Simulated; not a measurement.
# SnGe2Te3: the cost of one run

Program: an electronic-structure code. Level of theory: DFT PBE, scalar-relativistic, plane waves, PAW. These are calculated values, not measurements.

1 further run of the same task is left out (it didn't finish).

## Step 1: The system as given

The structure is tetragonal, space group I4/mmm (No. 139). The conventional cell has a = 4.314 Å, b = 4.314 Å, c = 18.304 Å, α = 90.00°, β = 90.00°, γ = 90.00°. Sn (site symmetry 4/mmm) has 6 Te at 3.05 Å as nearest neighbours. Around Ge (site symmetry 4mm) lie 6 Te at 3.05 Å. Te (site symmetry 4mm) has 5 Ge at 3.05 Å and 1 Sn at 3.05 Å as nearest neighbours. Around Te (site symmetry 4/mmm) lie 4 Sn at 3.05 Å and 2 Ge at 3.05 Å.

As a file:

```xyz
6
Lattice="-2.1571 2.1571 9.1519 2.1571 -2.1571 9.1519 2.1571 2.1571 -9.1519" Properties=species:S:1:pos:R:3 pbc="T T T"
Sn    0.0000    0.0000    0.0000
Ge    0.0000    0.0000   12.2025
Ge    0.0000    0.0000    6.1013
Te    0.0000    0.0000   15.2532
Te    0.0000    0.0000    9.1519
Te    0.0000    0.0000    3.0506
```

The start is an ordering of an alloy on its end members' structure types: elements ordered on the sites of the GeTe type, Ge/Sn on Ge (I4/mmm, No. 139).

## Step 2: Probe: one point on a coarse mesh

input.yaml

```yaml
crystal:
  lattice:
    - [-2.1571236, 2.1571236, 9.15190036]
    - [2.1571236, -2.1571236, 9.15190036]
    - [2.1571236, 2.1571236, -9.15190036]
  atoms:
    - { symbol: Sn, position: [0.0, 0.0, 0.0] }
    - { symbol: Ge, position: [0.66666667, 0.66666667, 0.0] }
    - { symbol: Ge, position: [0.33333333, 0.33333333, 0.0] }
    - { symbol: Te, position: [0.83333333, 0.83333333, 0.0] }
    - { symbol: Te, position: [0.5, 0.5, 0.0] }
    - { symbol: Te, position: [0.16666667, 0.16666667, 0.0] }
basis:
  ecutwfc: 420
kpoints:
  mp_grid: { grid: [6, 6, 6] }
hamiltonian:
  xc: pbe
scf:
  occupations: { method: gaussian, width: 0.1 }
  lower_state_search: "off"
output:
  forces: true
  stress: true
  eigenvalues: true
```

Started as:

```bash
dft run input.yaml --threads 1 --pin off --max-ram 2560MiB --backend cpu --events-out ev --progress --plain --runs-dir out
```

What time and memory should one allow on 1 thread of AMD EPYC (Zen 3), shared host?

About 31 s, with a peak of 0.56 GiB.
